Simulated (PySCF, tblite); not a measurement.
**C4H9BGe: geometry, infrared bands and NMR shifts**

Aim: predict the infrared bands and NMR shifts of C4H9BGe (`B/C(C=C)=[CH]/[GeH3]`).

Computed with tblite 0.8.0 and PySCF 2.14.0, with density-fitted response routines of our own, on a single molecule in the gas phase. Atoms count from 0, in the outputs and in this text.

### Step 1. The molecule as given

15 atoms, charge 0, multiplicity 1; geometry from: force field or distance geometry start.

Bonds of the start (Å): B0–C1 1.59, C1–C2 1.49, C2–C3 1.32, C1–C4 1.34, C4–Ge5 1.93, B0–H6 1.18, B0–H7 1.17, C2–H8 1.09, C3–H9 1.08, C3–H10 1.08, C4–H11 1.09, Ge5–H12 1.54, Ge5–H13 1.55, Ge5–H14 1.55.

### Step 2. Geometry optimisation with GFN2-xTB

The job: settings as JSON, then the geometry in Å.

```
{"job": {"kind": "relax", "xc": "GFN2-xTB", "basis": "xTB"}, "charge": 0, "multiplicity": 1}
B      1.845400    -0.807500    -0.942900
C      0.471500    -0.252800    -0.363500
C      0.457200     0.985800     0.460300
C      1.480600     1.425200     1.174800
C     -0.650700    -0.931200    -0.641100
Ge    -2.411400    -0.442200    -0.015400
H      2.842900    -0.193900    -0.825400
H      1.862500    -1.789300    -1.584600
H     -0.453200     1.576600     0.491800
H      1.388300     2.329500     1.762400
H      2.406400     0.863900     1.240800
H     -0.611500    -1.828200    -1.256600
H     -3.445500    -1.482600    -0.498800
H     -2.782100     0.957400    -0.562400
H     -2.404900    -0.402700     1.538900
```

Command:

```
> OMP_NUM_THREADS=1 python probes_run.py task.json out
```

This one command runs all jobs of the session in turn.

What it wrote:

```text
step      E/eV     max force
  0    -441.23113    1.408
  1    -441.27901    0.693
  2    -441.31896    0.526
  3    -441.34240    0.469
  4    -441.35368    0.449
  5    -441.36318    0.232
  6    -441.36799    0.204
  7    -441.37153    0.186
  8    -441.37537    0.212
  9    -441.37791    0.165
 10    -441.37948    0.092
 11    -441.38058    0.085
 12    -441.38169    0.094
 13    -441.38270    0.090
 14    -441.38342    0.063
 15    -441.38403    0.060
 16    -441.38475    0.070
 17    -441.38547    0.084
 18    -441.38589    0.051
 19    -441.38608    0.037
 20    -441.38624    0.040
 21    -441.38652    0.065
 22    -441.38691    0.082
 23    -441.38724    0.062
 24    -441.38742    0.032
 25    -441.38754    0.034
 26    -441.38770    0.041
 27    -441.38796    0.056
 28    -441.38828    0.053
 29    -441.38861    0.053
 30    -441.38894    0.054
 31    -441.38936    0.067
 32    -441.38997    0.079
 33    -441.39068    0.072
 34    -441.39124    0.049
 35    -441.39166    0.054
 36    -441.39208    0.062
 37    -441.39253    0.073
 38    -441.39294    0.068
 39    -441.39331    0.059
 40    -441.39366    0.065
 41    -441.39400    0.070
 42    -441.39430    0.046
 43    -441.39457    0.046
 44    -441.39489    0.058
 45    -441.39540    0.098
 46    -441.39610    0.148
 47    -441.39684    0.126
 48    -441.39751    0.077
 49    -441.39799    0.044
 50    -441.39821    0.046
 51    -441.39862    0.049
 52    -441.39878    0.031
 53    -441.39892    0.027
 54    -441.39907    0.032
 55    -441.39925    0.035
 56    -441.39938    0.027
 57    -441.39946    0.024
 58    -441.39954    0.023
 59    -441.39965    0.035
 60    -441.39984    0.042
 61    -441.40007    0.035
 62    -441.40023    0.031
 63    -441.40037    0.029
 64    -441.40052    0.035
 65    -441.40072    0.044
 66    -441.40092    0.037
 67    -441.40106    0.031
 68    -441.40115    0.027
 69    -441.40126    0.027
 70    -441.40141    0.040
 71    -441.40160    0.041
 72    -441.40175    0.029
 73    -441.40186    0.021
 74    -441.40194    0.020
 75    -441.40203    0.022
 76    -441.40212    0.026
 77    -441.40219    0.023
 78    -441.40225    0.019
 79    -441.40231    0.025
 80    -441.40238    0.027
 81    -441.40246    0.024
 82    -441.40254    0.024
 83    -441.40261    0.020
 84    -441.40268    0.022
 85    -441.40278    0.025
 86    -441.40292    0.028
 87    -441.40309    0.034
 88    -441.40319    0.025
 89    -441.40329    0.030
 90    -441.40339    0.027
 91    -441.40354    0.020
 92    -441.40362    0.018
 93    -441.40369    0.014
 94    -441.40373    0.021
 95    -441.40376    0.020
 96    -441.40378    0.011
 97    -441.40380    0.012
 98    -441.40383    0.012
 99    -441.40386    0.018
100    -441.40388    0.016
101    -441.40390    0.008
```

Relaxation path: (not every step is listed)

```
step  energy from step 0 (eV)  largest force (eV/Å)
   0                   0.0000                1.4079
   1                  -0.0479                0.6928
   2                  -0.0878                0.5259
   3                  -0.1113                0.4693
   4                  -0.1225                0.4491
   5                  -0.1320                0.2318
   6                  -0.1369                0.2040
   7                  -0.1404                0.1863
   8                  -0.1442                0.2121
  16                  -0.1536                0.0699
  24                  -0.1563                0.0324
  32                  -0.1588                0.0788
  40                  -0.1625                0.0654
  48                  -0.1664                0.0769
  56                  -0.1683                0.0269
  64                  -0.1694                0.0350
  72                  -0.1706                0.0294
  80                  -0.1712                0.0269
  88                  -0.1721                0.0254
  96                  -0.1726                0.0113
  97                  -0.1727                0.0117
  98                  -0.1727                0.0117
  99                  -0.1727                0.0180
 100                  -0.1728                0.0161
 101                  -0.1728                0.0081
```

Close pairs (by a distance rule), those that changed most:

```
   bond  before (Å)  after (Å)  change (Å)
Ge5–H14       1.555      1.497      -0.058
Ge5–H13       1.548      1.497      -0.051
Ge5–H12       1.544      1.495      -0.050
  B0–C1       1.591      1.553      -0.038
  C1–C2       1.488      1.458      -0.030
 C4–Ge5       1.931      1.948      +0.016
  C1–C4       1.340      1.352      +0.012
  B0–H6       1.177      1.169      -0.008
```

The end geometry stands in the next job.

### Step 3. Infrared spectrum with GFN2-xTB

The job: settings as JSON, then the geometry in Å.

```
{"job": {"kind": "ir", "xc": "GFN2-xTB", "basis": "xTB"}, "charge": 0, "multiplicity": 1}
B      1.837356    -0.796054    -0.944672
C      0.529646    -0.309598    -0.263623
C      0.483582     0.859131     0.606662
C      1.540273     1.441825     1.158582
C     -0.631225    -0.924680    -0.584451
Ge    -2.432357    -0.381781    -0.079824
H      2.672783    -0.031461    -1.235260
H      1.957970    -1.922398    -1.234231
H     -0.513419     1.235988     0.826822
H      1.442780     2.293238     1.810897
H      2.540840     1.085204     0.979379
H     -0.577979    -1.806309    -1.212182
H     -3.410999    -1.347716    -0.665691
H     -2.795228     0.979853    -0.585279
H     -2.648436    -0.367253     1.400960
```

What it wrote:

```text
mode    cm-1     km/mol
  1      77.7      1.14
  2     118.0      0.45
  3     138.9      0.18
  4     143.5      0.57
  5     172.0     10.58
  6     261.5      0.99
  7     308.9      0.87
  8     349.0      3.93
  9     473.7     49.77
 10     494.9     63.52
 11     544.7     25.76
 12     655.4     57.87
 13     667.0     53.73
 14     779.6    507.98
 15     799.5     39.34
 16     803.3     27.13
 17     820.5    117.20
 18     862.4     28.94
 19     867.6     98.45
 20     870.8     98.21
 21     894.6      1.63
 22     997.4     20.92
 23    1002.8      4.41
 24    1142.4      6.28
 25    1205.6     68.80
 26    1284.2      9.22
 27    1306.8     21.20
 28    1403.1      1.29
 29    1546.4     21.59
 30    1668.1      0.51
 31    1977.1    177.62
 32    2050.0    463.56
 33    2070.0    442.74
 34    2639.0    116.90
 35    2671.1    115.56
 36    2972.0     52.75
 37    3017.6     35.96
 38    3102.7     15.22
 39    3128.1     34.18
```

Which atoms move in the most intense modes:

```
cm⁻¹  km/mol                         atoms
 780   508.0  H13 30 %, H14 29 %, H12 29 %
 820   117.2     H6 30 %, H7 29 %, B0 25 %
 868    98.5  H12 46 %, H13 22 %, H14 20 %
1977   177.6  H13 40 %, H14 36 %, H12 23 %
2050   463.6            H14 49 %, H13 49 %
2070   442.7            H12 75 %, H14 13 %
2639   116.9              H6 50 %, H7 46 %
2671   115.6     H7 46 %, H6 42 %, B0 11 %
```

### Step 4. Nuclear shieldings: PBE0/pcSseg-1

Settings changed since step 3:

```diff
@@ -1,2 +1,2 @@
-{"job": {"kind": "ir", "xc": "GFN2-xTB", "basis": "xTB"}, "charge": 0, "multiplicity": 1}
+{"job": {"kind": "nmr", "xc": "PBE0", "basis": "pcSseg-1"}, "charge": 0, "multiplicity": 1}
 B      1.837356    -0.796054    -0.944672
```

With the program's defaults for keys left out, this is: GIAO PBE0/pcSseg-1 NMR shielding, non-relativistic, gas phase.

What it wrote:

```text
coarse grid: 55568 points
cycle   1  E = -2258.8061597948  dE = -1.656e-01  |g| = 8.787e-01  |ddm| = 3.575e+00
cycle   2  E = -2258.7877288153  dE =  1.843e-02  |g| = 8.769e-01  |ddm| = 9.600e-01
cycle   3  E = -2258.8669841822  dE = -7.926e-02  |g| = 1.121e-01  |ddm| = 6.230e-01
cycle   4  E = -2258.8682238698  dE = -1.240e-03  |g| = 7.608e-02  |ddm| = 1.534e-01
cycle   5  E = -2258.8697171404  dE = -1.493e-03  |g| = 8.753e-03  |ddm| = 6.561e-02
cycle   6  E = -2258.8697328951  dE = -1.575e-05  |g| = 4.251e-03  |ddm| = 1.118e-02
cycle   7  E = -2258.8697375023  dE = -4.607e-06  |g| = 1.157e-03  |ddm| = 4.834e-03
final grid: 117432 points
cycle   8  E = -2258.8697536367  dE =  5.630e-07  |g| = 1.914e-03  |ddm| = 3.370e-03
cycle   9  E = -2258.8697516339  dE =  2.003e-06  |g| = 3.367e-03  |ddm| = 4.371e-03
cycle  10  E = -2258.8697545733  dE = -2.939e-06  |g| = 2.139e-04  |ddm| = 2.842e-03
cycle  11  E = -2258.8697545842  dE = -1.089e-08  |g| = 4.396e-05  |ddm| = 2.041e-04
cycle  12  E = -2258.8697545847  dE = -5.102e-10  |g| = 1.170e-05  |ddm| = 4.785e-05
converged SCF energy = -2258.8697545847

GIAO shielding tensors (ppm)
atom      isotropic    diamagn.    paramagn.     s11        s22        s33       span
  0 B       25.249     193.920    -168.671    -31.976    -17.669    125.391    157.367
  1 C       10.998     255.159    -244.161   -110.280    -20.702    163.976    274.256
  2 C       37.208     257.796    -220.588    -78.926     48.686    141.864    220.790
  3 C       59.110     253.823    -194.714    -47.586     61.028    163.887    211.473
  4 C       29.290     259.104    -229.814    -71.537      3.568    155.838    227.374
  5 Ge    1605.838    2755.008   -1149.170   1548.476   1572.228   1696.811    148.335
  6 H       24.221      30.996      -6.775     17.837     26.348     28.477     10.640
  7 H       24.664      30.585      -5.922     18.503     26.612     28.875     10.373
  8 H       24.784      34.192      -9.408     19.855     22.275     32.222     12.367
  9 H       25.893      29.595      -3.702     23.396     24.995     29.288      5.892
 10 H       25.882      31.936      -6.053     23.004     25.047     29.596      6.592
 11 H       24.584      33.144      -8.560     20.896     23.478     29.377      8.481
 12 H       27.995      28.508      -0.513     21.446     22.807     39.732     18.286
 13 H       27.659      28.893      -1.234     21.192     22.853     38.933     17.742
 14 H       27.630      28.895      -1.264     21.225     22.894     38.772     17.547
```

Wall time 29 s (1 thread of Arm Neoverse V1, shared host); peak memory 0.78 GiB.

The references, computed at this level on geometries of the same kind, shield at (ppm): 1H TMS 31.72, 13C TMS 186.9, 11B BF3·OEt2 100.1, 73Ge GeMe4 1331. Their shielding less the atom's gives the shift. The references are single molecules in the gas phase. Atoms listed in one row are averaged.

```
        atoms                          environment  σ (ppm)  δ (ppm)
           C1      fully substituted alkene carbon     11.0    175.9
           C4                            alkene CH     29.3    157.6
           C2                            alkene CH     37.2    149.7
           C3                 terminal =CH2 carbon     59.1    127.8
       H6, H7      hydrogen on a boron bonded to C    24.44     7.27
          H11             hydrogen on an alkene CH    24.58     7.13
           H8             hydrogen on an alkene CH    24.78     6.93
          H10   hydrogen on a terminal =CH2 carbon    25.88     5.83
           H9   hydrogen on a terminal =CH2 carbon    25.89     5.82
H12, H13, H14  hydrogen on a germanium bonded to C    27.76     3.96
           B0               boron bonded to C, 2 H     25.2     74.8
          Ge5           germanium bonded to C, 3 H     1606     -275
```

The run also stored atomic charges by several schemes (e):

```
atoms  Mulliken    IAO  Hirshfeld  ESP fit
   B0      0.25   0.03       0.14     0.38
   C1     -0.26  -0.10      -0.06    -0.07
   C2     -0.20  -0.13      -0.05    -0.07
   C3     -0.12  -0.30      -0.09    -0.46
   C4     -0.40  -0.34      -0.10    -0.29
  Ge5      0.29   0.46       0.30     0.29
```

Mayer bond orders: B0–C1 1.00, C1–C2 1.07, C2–C3 1.95, C1–C4 1.72, C4–Ge5 0.86.

### Step 5. Results

| quantity | value |
| --- | --- |
| strongest single infrared mode (GFN2-xTB) | 780 cm⁻¹, 508 km/mol |
| zero-point energy (GFN2-xTB) | 66.2 kcal/mol |
| 13C shifts against TMS (PBE0/pcSseg-1) | 175.9, 157.6, 149.7, 127.8 ppm |
| 1H shifts against TMS (PBE0/pcSseg-1, means over atoms taken as alike) | 7.27, 7.13, 6.93, 5.83, 5.82, 3.96 ppm |
| 11B shifts against BF3·OEt2 (PBE0/pcSseg-1) | 74.8 ppm |
| 73Ge shifts against GeMe4 (PBE0/pcSseg-1) | -275 ppm |

Relaxing lowered the energy by 0.173 eV in 101 steps; the close pair that moved most is Ge5–H14, from 1.555 to 1.497 Å. All 39 modes are real, so the xTB geometry is a minimum. The strongest single mode, at 780 cm⁻¹, has its largest shares on H13, H14 and H12 (the list is cut at 3 atoms). Unscaled tight-binding wavenumbers are off by several per cent, some by more. Its intensities can rank the bands wrongly. At PBE0/pcSseg-1: The widest tensor belongs to C1: span 274 ppm, with a paramagnetic part of -244 ppm. Spin-orbit coupling is left out, which matters for shieldings and couplings at and beside the heavy atoms.
